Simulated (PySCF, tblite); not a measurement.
# C5H4NSSe−: geometry, infrared bands and NMR shifts

Wanted: the infrared bands and NMR shifts of C5H4NSSe− (`C=Cc1cnsc1[Se-]`), by calculation.

Computed with tblite 0.8.0 and PySCF 2.14.0, with density-fitted response routines of our own, on a single molecule in the gas phase. Atoms are numbered from 0 throughout.

### Step 1. The molecule as given

12 atoms, charge -1, multiplicity 1; geometry from: force field or distance geometry start.

Bonds of the start (Å): C0–C1 1.32, C1–C2 1.49, C2–C3 1.37, C3–N4 1.34, N4–S5 1.66, S5–C6 1.70, C6–Se7 2.16, C6–C2 1.38, C0–H8 1.10, C0–H9 1.09, C1–H10 1.07, C3–H11 1.08.

### Step 2. Optimising the geometry with GFN2-xTB

The job: settings as JSON, then the geometry in Å.

```
{"job": {"kind": "relax", "xc": "GFN2-xTB", "basis": "xTB"}, "charge": -1, "multiplicity": 1}
C     -2.019000    -0.008800    -0.057000
C     -0.927900     0.715200     0.119600
C      0.374100     0.007200     0.013600
C      0.572100    -1.312200    -0.283600
N      1.877500    -1.622600    -0.299200
S      2.903600    -0.353200    -0.005100
C      1.564500     0.679700     0.183400
Se     1.808700     2.771300     0.654300
H     -2.997200     0.484400     0.027300
H     -1.996000    -1.076800    -0.284500
H     -0.952700     1.760100     0.356700
H     -0.206300    -2.045000    -0.451500
```

The run is started by

```console
$ OMP_NUM_THREADS=1 python probes_run.py task.json out
```

One launch serves the whole session: the jobs run in the order shown.

Log:

```text
step      E/eV     max force
  0    -606.31053    3.433
  1    -606.73377    2.575
  2    -607.06109    1.638
  3    -607.15157    1.202
  4    -607.18964    0.661
  5    -607.22260    0.546
  6    -607.23127    0.462
  7    -607.23683    0.207
  8    -607.23970    0.173
  9    -607.24309    0.154
 10    -607.24591    0.148
 11    -607.24836    0.132
 12    -607.25030    0.130
 13    -607.25189    0.154
 14    -607.25312    0.136
 15    -607.25410    0.104
 16    -607.25491    0.079
 17    -607.25553    0.060
 18    -607.25593    0.061
 19    -607.25626    0.061
 20    -607.25662    0.084
 21    -607.25706    0.089
 22    -607.25753    0.062
 23    -607.25793    0.055
 24    -607.25822    0.049
 25    -607.25842    0.045
 26    -607.25855    0.036
 27    -607.25864    0.026
 28    -607.25870    0.019
 29    -607.25875    0.022
 30    -607.25879    0.018
 31    -607.25881    0.014
 32    -607.25883    0.009
```

Along the way:

```tsv
step	energy from step 0 (eV)	largest force (eV/Å)
0	0.0000	3.4327
1	-0.4232	2.5753
2	-0.7506	1.6377
3	-0.8410	1.2023
4	-0.8791	0.6610
5	-0.9121	0.5463
6	-0.9207	0.4625
7	-0.9263	0.2074
8	-0.9292	0.1734
9	-0.9326	0.1540
10	-0.9354	0.1480
11	-0.9378	0.1318
12	-0.9398	0.1305
13	-0.9414	0.1539
14	-0.9426	0.1361
15	-0.9436	0.1043
16	-0.9444	0.0785
17	-0.9450	0.0602
18	-0.9454	0.0612
19	-0.9457	0.0611
20	-0.9461	0.0840
21	-0.9465	0.0891
22	-0.9470	0.0618
23	-0.9474	0.0547
24	-0.9477	0.0487
25	-0.9479	0.0452
26	-0.9480	0.0357
27	-0.9481	0.0261
28	-0.9482	0.0194
29	-0.9482	0.0217
30	-0.9483	0.0183
31	-0.9483	0.0144
32	-0.9483	0.0093
```

Distances of close pairs at the start and the end, largest changes first:

```tsv
bond	before (Å)	after (Å)	change (Å)
C6–Se7	2.158	1.833	-0.325
C1–C2	1.486	1.440	-0.046
C2–C3	1.367	1.409	+0.042
S5–C6	1.702	1.737	+0.036
C3–N4	1.342	1.307	-0.035
C0–H8	1.099	1.078	-0.021
C2–C6	1.378	1.395	+0.017
C0–H9	1.092	1.078	-0.014
```

The end geometry stands in the next job.

### Step 3. Infrared spectrum with GFN2-xTB

The job: settings as JSON, then the geometry in Å.

```
{"job": {"kind": "ir", "xc": "GFN2-xTB", "basis": "xTB"}, "charge": -1, "multiplicity": 1}
C     -2.098605     0.024326    -0.050962
C     -0.937252     0.651690     0.114632
C      0.371669     0.060020     0.020466
C      0.677413    -1.285150    -0.265167
N      1.936154    -1.633176    -0.307638
S      2.890667    -0.318852     0.004770
C      1.555505     0.774063     0.207671
Se     1.788895     2.549214     0.600931
H     -3.037199     0.546777     0.037506
H     -2.162507    -1.027593    -0.279674
H     -0.925435     1.710430     0.344044
H     -0.058106    -2.052435    -0.452605
```

Log:

```text
mode    cm-1     km/mol
  1      90.4      0.72
  2     138.3      2.66
  3     138.4      1.16
  4     229.9      0.28
  5     245.5      3.49
  6     325.7      0.16
  7     434.9      1.59
  8     452.7      1.08
  9     536.7      8.31
 10     612.6     10.74
 11     685.0      1.68
 12     696.7      7.94
 13     781.5     82.36
 14     822.1      1.04
 15     836.6     13.52
 16     861.7     93.11
 17     995.6     39.17
 18    1005.8      8.64
 19    1048.2      2.53
 20    1188.7      2.84
 21    1280.9     51.19
 22    1364.9    260.64
 23    1384.0      2.36
 24    1438.6     68.73
 25    1504.0    109.53
 26    1663.5     82.27
 27    3047.2      6.82
 28    3072.0     44.36
 29    3085.5     72.45
 30    3101.0     87.24
```

Which atoms move in the most intense modes:

```tsv
cm⁻¹	km/mol	atoms
782	82.4	N4 72 %, S5 17 %
862	93.1	C6 79 %
1365	260.6	C2 48 %, C6 23 %
1439	68.7	H8 33 %, H9 25 %, C2 12 %, C1 11 %
1504	109.5	C3 47 %, C2 21 %, N4 19 %
1664	82.3	C1 50 %, C0 40 %
3086	72.5	H9 50 %, H8 41 %
3101	87.2	H8 50 %, H9 36 %
```

### Step 4. NMR shieldings: PBE0/pcSseg-1

Settings changed since step 3:

```diff
@@ -1,2 +1,2 @@
-{"job": {"kind": "ir", "xc": "GFN2-xTB", "basis": "xTB"}, "charge": -1, "multiplicity": 1}
+{"job": {"kind": "nmr", "xc": "PBE0", "basis": "pcSseg-1"}, "charge": -1, "multiplicity": 1}
 C     -2.098605     0.024326    -0.050962
```

With the program's defaults for keys left out, this is: GIAO PBE0/pcSseg-1 NMR shielding, non-relativistic, gas phase.

Log:

```text
coarse grid: 54560 points
cycle   1  E = -3046.3938043921  dE =  3.878e-01  |g| = 7.152e-01  |ddm| = 4.031e+00
cycle   2  E = -3046.4087721869  dE = -1.497e-02  |g| = 4.373e-01  |ddm| = 1.385e+00
cycle   3  E = -3046.4444301921  dE = -3.566e-02  |g| = 2.071e-01  |ddm| = 7.872e-01
cycle   4  E = -3046.4552644385  dE = -1.083e-02  |g| = 4.786e-02  |ddm| = 2.894e-01
cycle   5  E = -3046.4556966262  dE = -4.322e-04  |g| = 2.493e-02  |ddm| = 7.879e-02
cycle   6  E = -3046.4558455341  dE = -1.489e-04  |g| = 4.987e-03  |ddm| = 2.812e-02
cycle   7  E = -3046.4558497911  dE = -4.257e-06  |g| = 2.749e-03  |ddm| = 7.388e-03
final grid: 113344 points
cycle   8  E = -3046.4558556681  dE =  6.909e-06  |g| = 6.038e-03  |ddm| = 9.170e-03
cycle   9  E = -3046.4558196860  dE =  3.598e-05  |g| = 1.360e-02  |ddm| = 1.997e-02
cycle  10  E = -3046.4558643805  dE = -4.469e-05  |g| = 6.129e-04  |ddm| = 1.395e-02
cycle  11  E = -3046.4558644747  dE = -9.418e-08  |g| = 6.431e-05  |ddm| = 6.337e-04
cycle  12  E = -3046.4558644757  dE = -9.395e-10  |g| = 1.311e-05  |ddm| = 9.695e-05
converged SCF energy = -3046.4558644757

GIAO shielding tensors (ppm)
atom      isotropic    diamagn.    paramagn.     s11        s22        s33       span
  0 C       89.147     256.033    -166.887     -8.599    112.980    163.059    171.658
  1 C       43.618     251.369    -207.751    -82.979     47.448    166.383    249.362
  2 C       52.031     253.430    -201.399    -20.528     40.513    136.106    156.634
  3 C       31.129     248.624    -217.495    -55.771     35.359    113.801    169.572
  4 N      -44.711     331.752    -376.463   -287.472    -56.899    210.237    497.709
  5 S       87.944    1057.516    -969.571   -147.908    190.696    221.045    368.953
  6 C      -25.642     256.490    -282.132   -121.975    -53.529     98.578    220.554
  7 Se    1663.967    2998.419   -1334.451   1059.813   1713.120   2218.969   1159.156
  8 H       27.295      29.866      -2.571     25.087     25.342     31.457      6.370
  9 H       26.787      33.337      -6.550     24.161     25.247     30.953      6.792
 10 H       23.875      30.438      -6.562     19.892     20.239     31.494     11.601
 11 H       23.621      31.800      -8.180     20.311     23.900     26.651      6.340
```

It took 33 s on 1 thread of Arm Neoverse V1, shared host; peak memory 0.91 GiB.

Shifts follow as δ = σ(reference) − σ, with reference shieldings (ppm) from runs at the same level and on the same kind of geometry: 1H TMS 31.72, 13C TMS 186.9, 15N NH3 267.7, 77Se Me2Se 1758, 33S CS2 504. The references are single molecules in the gas phase, so shifts against H2O, NH3, PH3, H3PO4 or CFCl3 are not on the usual liquid scales and can be off by tens of ppm.

```tsv
atoms	environment	σ (ppm)	δ (ppm)
C6	substituted aromatic carbon next to the ring sulfur	-25.6	212.6
C3	aromatic CH next to a ring nitrogen	31.1	155.8
C1	alkene CH	43.6	143.3
C2	substituted aromatic carbon	52.0	134.9
C0	terminal =CH2 carbon	89.1	97.8
H11	hydrogen on an aromatic CH next to a ring nitrogen	23.62	8.10
H10	hydrogen on an alkene CH	23.88	7.84
H9	hydrogen on a terminal =CH2 carbon	26.79	4.93
H8	hydrogen on a terminal =CH2 carbon	27.30	4.42
N4	pyridine-type nitrogen of an azole	-44.7	312.4
S5	aromatic ring sulfur	88	416
Se7	selenium bonded to C	1664	94
```

Charges from the same density, by scheme (e):

```tsv
atoms	Mulliken	IAO	Hirshfeld	ESP fit
C0	-0.18	-0.39	-0.16	-0.61
C1	-0.07	-0.11	-0.06	-0.16
C2	-0.21	-0.13	-0.08	0.30
C3	0.18	-0.04	-0.03	0.05
N4	-0.54	-0.52	-0.26	-0.49
S5	0.34	0.40	0.06	0.11
C6	-0.39	-0.26	-0.08	-0.26
Se7	-0.44	-0.48	-0.47	-0.53
```

Mayer bond orders: C0–C1 1.89, C1–C2 1.17, C2–C3 1.25, C3–N4 1.62, N4–S5 1.09, S5–C6 1.11, C6–Se7 1.28, C6–C2 1.30.

Ring of atoms C2, C3, N4, S5, C6: NICS(0) -7.8, NICS(1) -8.4, NICS(1)zz -17.7 ppm (means of both faces).

### Step 5. Outcome

| quantity | value |
| --- | --- |
| strongest single infrared mode (GFN2-xTB) | 1365 cm⁻¹, 261 km/mol |
| zero-point energy (GFN2-xTB) | 47.3 kcal/mol |
| 13C shifts against TMS (PBE0/pcSseg-1) | 212.6, 155.8, 143.3, 134.9, 97.8 ppm |
| 1H shifts against TMS (PBE0/pcSseg-1) | 8.10, 7.84, 4.93, 4.42 ppm |
| 15N shifts against NH3 (PBE0/pcSseg-1) | 312.4 ppm |
| 33S shifts against CS2 (PBE0/pcSseg-1) | 416 ppm |
| 77Se shifts against Me2Se (PBE0/pcSseg-1) | 94 ppm |

What this shows: Relaxing lowered the energy by 0.948 eV in 32 steps; the close pair that moved most is C6–Se7, from 2.158 to 1.833 Å. All 30 modes are real, so the xTB geometry is a minimum. The strongest single mode, at 1365 cm⁻¹, moves mainly C2 and C6. GFN2-xTB is a fitted tight-binding method: band positions and strengths are rough. Its intensities can rank the bands wrongly. At PBE0/pcSseg-1: The largest span, 1159 ppm, is at Se7, where the paramagnetic term is -1334 ppm. NICS(1)zz of -18 ppm above the planar ring from C2 marks a diatropic (aromatic) ring current. Spin-orbit coupling is left out, which matters for shieldings and couplings at and beside the heavy atoms.
